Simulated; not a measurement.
**A Se vacancy in rocksalt MgSe, 63 atoms, charge +2**

Aim: the barrier for an atom's jump, from a relaxed start and a climbing-image band; single points by other levels frame it (PBEsol and HSE06).

Program: an electronic-structure code, PAW, plane waves. These are calculated values, not measurements.

## Step 1: Starting point

63 atoms (31 Se, 32 Mg); a = 10.899 Å, b = 10.899 Å, c = 10.899 Å, α = 90.00°, β = 90.00°, γ = 90.00°. All atoms were shaken off their sites by about 0.02 Å along each axis; atoms next to an added one may be pushed further to make room. Defect site 1: (0.250, 0.500, 0.500).

Plan of the steps: (2) PBEsol relaxation at the single k point (¼, ¼, ¼), on 1 × NVIDIA GB200 with 8 threads of Arm Neoverse-V2; (3) HSE06 single point at the single k point (¼, ¼, ¼), on 1 × NVIDIA GB200 with 8 threads of Arm Neoverse-V2; (4) PBEsol band at the single k point (¼, ¼, ¼), on 1 × NVIDIA GB200 with 8 threads of Arm Neoverse-V2; (5) HSE06 single point at the single k point (¼, ¼, ¼), on 1 × NVIDIA GB200 with 8 threads of Arm Neoverse-V2.

## Step 2: Relaxation of the positions (PBEsol)

in.yaml

```yaml
crystal:
  lattice:
    - [10.899494, 0.000000, 0.000000]
    - [0.000000, 10.899494, 0.000000]
    - [0.000000, 0.000000, 10.899494]
  atoms:
    - { symbol: Se, position: [0.251032, 0.002933, 0.000039] }
    - { symbol: Se, position: [0.250050, 0.996963, 0.500167] }
    - { symbol: Se, position: [0.253300, 0.499601, 0.002334] }
    - { symbol: Se, position: [0.748990, 0.000343, 0.001023] }
    - { symbol: Se, position: [0.750711, 0.000354, 0.498344] }
    - { symbol: Se, position: [0.749910, 0.497123, 0.999479] }
    - { symbol: Se, position: [0.749399, 0.501884, 0.499926] }
    - { symbol: Se, position: [0.996690, 0.249549, 0.001514] }
    - { symbol: Se, position: [0.001390, 0.253158, 0.496782] }
    - { symbol: Se, position: [0.998757, 0.751192, 0.997954] }
    - { symbol: Se, position: [0.998578, 0.751294, 0.501101] }
    - { symbol: Se, position: [0.498770, 0.254300, 0.001058] }
    - { symbol: Se, position: [0.500264, 0.251363, 0.500141] }
    - { symbol: Se, position: [0.499353, 0.750550, 0.002742] }
    - { symbol: Se, position: [0.499147, 0.749517, 0.502459] }
    - { symbol: Se, position: [0.997959, 0.998488, 0.248408] }
    - { symbol: Se, position: [0.001897, 0.001216, 0.746868] }
    - { symbol: Se, position: [0.998290, 0.501687, 0.250428] }
    - { symbol: Se, position: [0.000291, 0.498071, 0.752022] }
    - { symbol: Se, position: [0.500509, 0.998030, 0.253107] }
    - { symbol: Se, position: [0.496475, 0.000535, 0.746829] }
    - { symbol: Se, position: [0.502422, 0.499293, 0.249131] }
    - { symbol: Se, position: [0.501450, 0.500670, 0.748904] }
    - { symbol: Se, position: [0.249148, 0.251112, 0.252469] }
    - { symbol: Se, position: [0.247641, 0.250525, 0.752022] }
    - { symbol: Se, position: [0.251317, 0.751719, 0.250291] }
    - { symbol: Se, position: [0.249533, 0.752306, 0.749676] }
    - { symbol: Se, position: [0.751867, 0.248222, 0.250345] }
    - { symbol: Se, position: [0.748401, 0.250181, 0.745525] }
    - { symbol: Se, position: [0.748001, 0.750639, 0.247067] }
    - { symbol: Se, position: [0.750773, 0.749591, 0.752621] }
    - { symbol: Mg, position: [0.999536, 0.003600, 0.002433] }
    - { symbol: Mg, position: [0.998981, 0.002148, 0.499870] }
    - { symbol: Mg, position: [0.000300, 0.503861, 0.999181] }
    - { symbol: Mg, position: [0.000323, 0.500055, 0.497418] }
    - { symbol: Mg, position: [0.500792, 0.999699, 0.001568] }
    - { symbol: Mg, position: [0.499574, 0.000575, 0.499057] }
    - { symbol: Mg, position: [0.500485, 0.498150, 0.004070] }
    - { symbol: Mg, position: [0.498299, 0.498292, 0.502674] }
    - { symbol: Mg, position: [0.251140, 0.252216, 0.997109] }
    - { symbol: Mg, position: [0.248126, 0.251628, 0.500129] }
    - { symbol: Mg, position: [0.246553, 0.748429, 0.000283] }
    - { symbol: Mg, position: [0.250688, 0.748228, 0.498890] }
    - { symbol: Mg, position: [0.749253, 0.252119, 0.999619] }
    - { symbol: Mg, position: [0.750251, 0.253442, 0.498820] }
    - { symbol: Mg, position: [0.749579, 0.749024, 0.998475] }
    - { symbol: Mg, position: [0.751055, 0.750240, 0.500679] }
    - { symbol: Mg, position: [0.250466, 0.999173, 0.247724] }
    - { symbol: Mg, position: [0.249718, 0.004348, 0.751311] }
    - { symbol: Mg, position: [0.250510, 0.499173, 0.249164] }
    - { symbol: Mg, position: [0.250947, 0.497772, 0.750838] }
    - { symbol: Mg, position: [0.750004, 0.000043, 0.249199] }
    - { symbol: Mg, position: [0.749475, 0.000995, 0.748194] }
    - { symbol: Mg, position: [0.748725, 0.498726, 0.249762] }
    - { symbol: Mg, position: [0.750895, 0.501571, 0.749098] }
    - { symbol: Mg, position: [0.002175, 0.248264, 0.249978] }
    - { symbol: Mg, position: [0.000018, 0.250076, 0.749500] }
    - { symbol: Mg, position: [0.002014, 0.750053, 0.247766] }
    - { symbol: Mg, position: [0.998976, 0.749017, 0.749456] }
    - { symbol: Mg, position: [0.498551, 0.248133, 0.248259] }
    - { symbol: Mg, position: [0.502387, 0.253288, 0.749243] }
    - { symbol: Mg, position: [0.496492, 0.750241, 0.249063] }
    - { symbol: Mg, position: [0.500244, 0.749355, 0.752282] }
  symmetry: { detect: false }
kpoints:
  mp_grid: { grid: [1, 1, 1], shift: [0.25, 0.25, 0.25] }
hamiltonian:
  xc: pbesol
total_charge: 2
scf:
  occupations: { method: fermi_dirac, width: 0.01 }
relax:
  f_tol: 0.03
  max_steps: 80
  escape_saddle: false
  adjacent_minimum: "off"
output:
  forces: true
  eigenvalues: true
  populations: true
  charged_corrections: { epsilon: 9 }
```

Started as:

```bash
$ dft run in.yaml --threads 8 --pin off --max-ram 118750MiB --runs-dir r --events-out ev --progress --plain --backend cuda --devices 0, --max-vram 170GiB
```

Only the run's report was kept, not its log:

```
                           item             value
                    plane waves             25341
                       k points                 1
                          bands               489
                      electrons               814
SCF iterations of the last step                 7
               free energy (eV)      -229430.8908
        E at zero smearing (eV)      -229430.8908
              Fermi energy (eV)             8.281
           largest force (eV/Å)  0.009 on atom 35
             monopole term (eV)             0.833
```

Wall time 3.6 s (1 × NVIDIA GB200 with 8 threads of Arm Neoverse-V2, shared host); peak host memory 1.9 GiB.

Step by step:

| accepted step | energy change (eV) | largest force component (eV/Å) | SCF cycles |
| --- | --- | --- | --- |
| 1 | 0.000 | 1.181 | 7 |
| 2 | -1.163 | 0.276 | 5 |
| 3 | -1.247 | 0.082 | 6 |
| 4 | -1.250 | 0.008 | 7 |

Largest shifts, less the median shift:

| atom | shift (Å) | dx | dy | dz |
| --- | --- | --- | --- | --- |
| Mg39 | 0.214 | 0.211 | 0.017 | -0.030 |
| Mg41 | 0.213 | 0.019 | -0.212 | -0.004 |
| Mg43 | 0.213 | -0.008 | 0.212 | 0.009 |
| Mg35 | 0.200 | -0.198 | 0.000 | 0.026 |
| Mg50 | 0.187 | -0.005 | 0.007 | -0.186 |
| Mg51 | 0.184 | -0.011 | 0.023 | 0.182 |
| Se27 | 0.111 | 0.003 | -0.091 | -0.063 |
| Se22 | 0.110 | -0.087 | 0.007 | 0.068 |

Neighbours of the vacant site, before and after:

```csv
atom,before (Å),after (Å),own shift (Å)
Mg41,2.707,2.914,0.208
Mg39,2.707,2.916,0.213
Mg51,2.734,2.917,0.185
Mg50,2.734,2.920,0.186
Mg35,2.721,2.921,0.201
Mg43,2.706,2.922,0.217
Se9,3.819,3.760,0.068
Se24,3.826,3.761,0.067
```

Spacing of the frontier levels at the single k point (¼, ¼, ¼): 1.91 eV (7.323 to 9.232 eV). This point lies off Γ, so the spacing can exceed the gap by much.

## Step 3: Single point with HSE06

in.yaml

```yaml
crystal:
  lattice:
    - [10.899494, 0.000000, 0.000000]
    - [0.000000, 10.899494, 0.000000]
    - [0.000000, 0.000000, 10.899494]
  atoms:
    - { symbol: Se, position: [0.249913, 0.000437, 0.999917] }
    - { symbol: Se, position: [0.249708, 0.000399, 0.499770] }
    - { symbol: Se, position: [0.249785, 0.500400, 0.999890] }
    - { symbol: Se, position: [0.749713, 0.000506, 0.999844] }
    - { symbol: Se, position: [0.749869, 0.000319, 0.499891] }
    - { symbol: Se, position: [0.749855, 0.500321, 0.999809] }
    - { symbol: Se, position: [0.749821, 0.500538, 0.499952] }
    - { symbol: Se, position: [0.001034, 0.251620, 0.999905] }
    - { symbol: Se, position: [0.005740, 0.256342, 0.499869] }
    - { symbol: Se, position: [0.001238, 0.749076, 0.999892] }
    - { symbol: Se, position: [0.005283, 0.744876, 0.499926] }
    - { symbol: Se, position: [0.498532, 0.251744, 0.999910] }
    - { symbol: Se, position: [0.494172, 0.256012, 0.499903] }
    - { symbol: Se, position: [0.498514, 0.749194, 0.999756] }
    - { symbol: Se, position: [0.493921, 0.744430, 0.499816] }
    - { symbol: Se, position: [0.001075, 0.000332, 0.251087] }
    - { symbol: Se, position: [0.001245, 0.000445, 0.748610] }
    - { symbol: Se, position: [0.005719, 0.500442, 0.255774] }
    - { symbol: Se, position: [0.005357, 0.500310, 0.744379] }
    - { symbol: Se, position: [0.498535, 0.000413, 0.251339] }
    - { symbol: Se, position: [0.498480, 0.000314, 0.748551] }
    - { symbol: Se, position: [0.494354, 0.500376, 0.255415] }
    - { symbol: Se, position: [0.493981, 0.500287, 0.744067] }
    - { symbol: Se, position: [0.249819, 0.256253, 0.255752] }
    - { symbol: Se, position: [0.249865, 0.255936, 0.744361] }
    - { symbol: Se, position: [0.249866, 0.744773, 0.255426] }
    - { symbol: Se, position: [0.249722, 0.744381, 0.743915] }
    - { symbol: Se, position: [0.749833, 0.251684, 0.251276] }
    - { symbol: Se, position: [0.749829, 0.251606, 0.748415] }
    - { symbol: Se, position: [0.749810, 0.749013, 0.251081] }
    - { symbol: Se, position: [0.749811, 0.749191, 0.748750] }
    - { symbol: Mg, position: [0.998973, 0.000607, 0.000002] }
    - { symbol: Mg, position: [0.998524, 0.000439, 0.499929] }
    - { symbol: Mg, position: [0.998547, 0.500501, 0.999886] }
    - { symbol: Mg, position: [0.982032, 0.500481, 0.499822] }
    - { symbol: Mg, position: [0.500679, 0.000322, 0.999899] }
    - { symbol: Mg, position: [0.501036, 0.000409, 0.499931] }
    - { symbol: Mg, position: [0.501115, 0.500385, 0.000080] }
    - { symbol: Mg, position: [0.517581, 0.500304, 0.499956] }
    - { symbol: Mg, position: [0.249838, 0.249170, 0.999622] }
    - { symbol: Mg, position: [0.249741, 0.232613, 0.499834] }
    - { symbol: Mg, position: [0.249743, 0.751576, 0.999668] }
    - { symbol: Mg, position: [0.249823, 0.768128, 0.499815] }
    - { symbol: Mg, position: [0.749881, 0.249663, 0.999868] }
    - { symbol: Mg, position: [0.749762, 0.249232, 0.499785] }
    - { symbol: Mg, position: [0.749764, 0.751236, 0.999821] }
    - { symbol: Mg, position: [0.749863, 0.751706, 0.499834] }
    - { symbol: Mg, position: [0.249858, 0.000304, 0.248578] }
    - { symbol: Mg, position: [0.249895, 0.000469, 0.751169] }
    - { symbol: Mg, position: [0.249936, 0.500282, 0.232115] }
    - { symbol: Mg, position: [0.249812, 0.500297, 0.767599] }
    - { symbol: Mg, position: [0.749893, 0.000343, 0.249045] }
    - { symbol: Mg, position: [0.749820, 0.000380, 0.750689] }
    - { symbol: Mg, position: [0.749789, 0.500315, 0.248614] }
    - { symbol: Mg, position: [0.749880, 0.500431, 0.751144] }
    - { symbol: Mg, position: [0.999245, 0.249704, 0.249217] }
    - { symbol: Mg, position: [0.999095, 0.249604, 0.750652] }
    - { symbol: Mg, position: [0.999118, 0.751064, 0.249166] }
    - { symbol: Mg, position: [0.999083, 0.751077, 0.750608] }
    - { symbol: Mg, position: [0.500513, 0.249589, 0.249113] }
    - { symbol: Mg, position: [0.500727, 0.249655, 0.750615] }
    - { symbol: Mg, position: [0.500486, 0.751117, 0.249064] }
    - { symbol: Mg, position: [0.500395, 0.750970, 0.750497] }
  symmetry: { detect: false }
kpoints:
  mp_grid: { grid: [1, 1, 1], shift: [0.25, 0.25, 0.25] }
hamiltonian:
  xc: hse06
total_charge: 2
scf:
  occupations: { method: fermi_dirac, width: 0.01 }
output:
  forces: true
  eigenvalues: true
  populations: true
  charged_corrections: { epsilon: 9 }
  eigenstates: { kpoints: [[0.25, 0.25, 0.25]], e_range: [-6.0, 6.0], localisation: true }
```

Started as:

```bash
$ dft run in.yaml --threads 8 --pin off --max-ram 118750MiB --runs-dir r --events-out ev --progress --plain --backend cuda --devices 0, --max-vram 170GiB
```

From the report of the run (the log itself wasn't saved):

| item | value |
| --- | --- |
| plane waves | 25341 |
| k points | 1 |
| bands | 489 |
| electrons | 814 |
| SCF iterations | 20 |
| outer exchange loops | 2 |
| free energy (eV) | -231259.1995 |
| E at zero smearing (eV) | -231259.1995 |
| Fermi energy (eV) | 8.198 |
| largest force (eV/Å) | 0.072 on atom 51 |
| monopole term (eV) | 0.833 |

Wall time 25 s (1 × NVIDIA GB200 with 8 threads of Arm Neoverse-V2, shared host); peak host memory 4.3 GiB.

Spacing of the frontier levels at the single k point (¼, ¼, ¼): 2.75 eV (6.820 to 9.570 eV). This point lies off Γ, so the spacing can exceed the gap by much.

The states next to the gap (eigenstates.tsv), from the top filled level:

| level (eV) | spin | filling | atoms sharing it | main element | its share | largest atom |
| --- | --- | --- | --- | --- | --- | --- |
| -0.40 | both | 2.00 | 36.1 | Se | 0.84 | – |
| -0.40 | both | 2.00 | 36.2 | Se | 0.84 | – |
| -0.22 | both | 2.00 | 30.4 | Se | 0.86 | – |
| -0.22 | both | 2.00 | 30.4 | Se | 0.86 | – |
| -0.16 | both | 2.00 | 34.5 | Se | 0.87 | – |
| 0.00 | both | 2.00 | 38.0 | Se | 0.86 | – |
| 0.00 | both | 2.00 | 38.0 | Se | 0.86 | – |
| 2.75 | both | 0.00 | 19.3 | Mg | 0.71 | – |

The largest force by HSE06 is only 0.07 eV/Å (on Mg51), so the positions lie close to this level's own in this cell.

## Step 4: Nudged elastic band for the jump

in.yaml, as its differences from that of step 3:

```diff
@@ -73,3 +73,3 @@
 hamiltonian:
-  xc: hse06
+  xc: pbesol
 total_charge: 2
@@ -77,7 +77,70 @@
   occupations: { method: fermi_dirac, width: 0.01 }
-output:
-  forces: true
-  eigenvalues: true
-  populations: true
-  charged_corrections: { epsilon: 9 }
-  eigenstates: { kpoints: [[0.25, 0.25, 0.25]], e_range: [-6.0, 6.0], localisation: true }
+neb:
+  images: 5
+  f_tol: 0.06
+  max_iterations: 90
+  relax_end_points: true
+  final_atoms:
+    - { symbol: Se, position: [0.249913, 0.000437, 0.999917] }
+    - { symbol: Se, position: [0.249708, 0.000399, 0.499770] }
+    - { symbol: Se, position: [0.249785, 0.500400, 0.999890] }
+    - { symbol: Se, position: [0.749713, 0.000506, 0.999844] }
+    - { symbol: Se, position: [0.749869, 0.000319, 0.499891] }
+    - { symbol: Se, position: [0.749855, 0.500321, 0.999809] }
+    - { symbol: Se, position: [0.749821, 0.500538, 0.499952] }
+    - { symbol: Se, position: [0.001034, 0.251620, 0.999905] }
+    - { symbol: Se, position: [0.250000, 0.500000, 0.500000] }
+    - { symbol: Se, position: [0.001238, 0.749076, 0.999892] }
+    - { symbol: Se, position: [0.005283, 0.744876, 0.499926] }
+    - { symbol: Se, position: [0.498532, 0.251744, 0.999910] }
+    - { symbol: Se, position: [0.494172, 0.256012, 0.499903] }
+    - { symbol: Se, position: [0.498514, 0.749194, 0.999756] }
+    - { symbol: Se, position: [0.493921, 0.744430, 0.499816] }
+    - { symbol: Se, position: [0.001075, 0.000332, 0.251087] }
+    - { symbol: Se, position: [0.001245, 0.000445, 0.748610] }
+    - { symbol: Se, position: [0.005719, 0.500442, 0.255774] }
+    - { symbol: Se, position: [0.005357, 0.500310, 0.744379] }
+    - { symbol: Se, position: [0.498535, 0.000413, 0.251339] }
+    - { symbol: Se, position: [0.498480, 0.000314, 0.748551] }
+    - { symbol: Se, position: [0.494354, 0.500376, 0.255415] }
+    - { symbol: Se, position: [0.493981, 0.500287, 0.744067] }
+    - { symbol: Se, position: [0.249819, 0.256253, 0.255752] }
+    - { symbol: Se, position: [0.249865, 0.255936, 0.744361] }
+    - { symbol: Se, position: [0.249866, 0.744773, 0.255426] }
+    - { symbol: Se, position: [0.249722, 0.744381, 0.743915] }
+    - { symbol: Se, position: [0.749833, 0.251684, 0.251276] }
+    - { symbol: Se, position: [0.749829, 0.251606, 0.748415] }
+    - { symbol: Se, position: [0.749810, 0.749013, 0.251081] }
+    - { symbol: Se, position: [0.749811, 0.749191, 0.748750] }
+    - { symbol: Mg, position: [0.998973, 0.000607, 0.000002] }
+    - { symbol: Mg, position: [0.998524, 0.000439, 0.499929] }
+    - { symbol: Mg, position: [0.998547, 0.500501, 0.999886] }
+    - { symbol: Mg, position: [0.982032, 0.500481, 0.499822] }
+    - { symbol: Mg, position: [0.500679, 0.000322, 0.999899] }
+    - { symbol: Mg, position: [0.501036, 0.000409, 0.499931] }
+    - { symbol: Mg, position: [0.501115, 0.500385, 0.000080] }
+    - { symbol: Mg, position: [0.517581, 0.500304, 0.499956] }
+    - { symbol: Mg, position: [0.249838, 0.249170, 0.999622] }
+    - { symbol: Mg, position: [0.249741, 0.232613, 0.499834] }
+    - { symbol: Mg, position: [0.249743, 0.751576, 0.999668] }
+    - { symbol: Mg, position: [0.249823, 0.768128, 0.499815] }
+    - { symbol: Mg, position: [0.749881, 0.249663, 0.999868] }
+    - { symbol: Mg, position: [0.749762, 0.249232, 0.499785] }
+    - { symbol: Mg, position: [0.749764, 0.751236, 0.999821] }
+    - { symbol: Mg, position: [0.749863, 0.751706, 0.499834] }
+    - { symbol: Mg, position: [0.249858, 0.000304, 0.248578] }
+    - { symbol: Mg, position: [0.249895, 0.000469, 0.751169] }
+    - { symbol: Mg, position: [0.249936, 0.500282, 0.232115] }
+    - { symbol: Mg, position: [0.249812, 0.500297, 0.767599] }
+    - { symbol: Mg, position: [0.749893, 0.000343, 0.249045] }
+    - { symbol: Mg, position: [0.749820, 0.000380, 0.750689] }
+    - { symbol: Mg, position: [0.749789, 0.500315, 0.248614] }
+    - { symbol: Mg, position: [0.749880, 0.500431, 0.751144] }
+    - { symbol: Mg, position: [0.999245, 0.249704, 0.249217] }
+    - { symbol: Mg, position: [0.999095, 0.249604, 0.750652] }
+    - { symbol: Mg, position: [0.999118, 0.751064, 0.249166] }
+    - { symbol: Mg, position: [0.999083, 0.751077, 0.750608] }
+    - { symbol: Mg, position: [0.500513, 0.249589, 0.249113] }
+    - { symbol: Mg, position: [0.500727, 0.249655, 0.750615] }
+    - { symbol: Mg, position: [0.500486, 0.751117, 0.249064] }
+    - { symbol: Mg, position: [0.500395, 0.750970, 0.750497] }
```

Started as:

```bash
$ dft run in.yaml --threads 8 --pin off --max-ram 118750MiB --runs-dir r --events-out ev --progress --plain --backend cuda --devices 0, --max-vram 170GiB
```

Only the run's report was kept, not its log:

```
                           item             value
                    plane waves             25341
                       k points                 1
                          bands               489
                      electrons               814
SCF iterations of the last step                 5
               free energy (eV)      -229429.2910
        E at zero smearing (eV)      -229429.2910
              Fermi energy (eV)             8.640
           largest force (eV/Å)  0.026 on atom 35
```

It took 38 s on 1 × NVIDIA GB200 with 8 threads of Arm Neoverse-V2, shared host; peak host memory 2.8 GiB.

The converged band, image by image:

```
image  path (Å)  energy (eV)  Se9: x      y  z (Å)
    0      0.00        0.000   0.063  2.794  5.448
    1      0.76        0.338   0.429  3.162  5.505
    2      1.52        1.164   0.887  3.621  5.650
    3      2.28        1.600   1.383  4.112  5.813
    4      3.02        1.148   1.853  4.588  5.614
    5      3.77        0.322   2.301  5.034  5.474
    6      4.51        0.000   2.657  5.388  5.447
```

At the highest image the nearest atoms to Se9 are Mg41 at 2.41 Å, Mg35 at 2.41 Å, Mg51 at 2.85 Å, Mg57 at 2.85 Å, Se25 at 3.30 Å.

The barrier read from these images is 1.60 eV, at the single k point (¼, ¼, ¼) in a cell of 63 atoms.

[end of part 1 of 2]
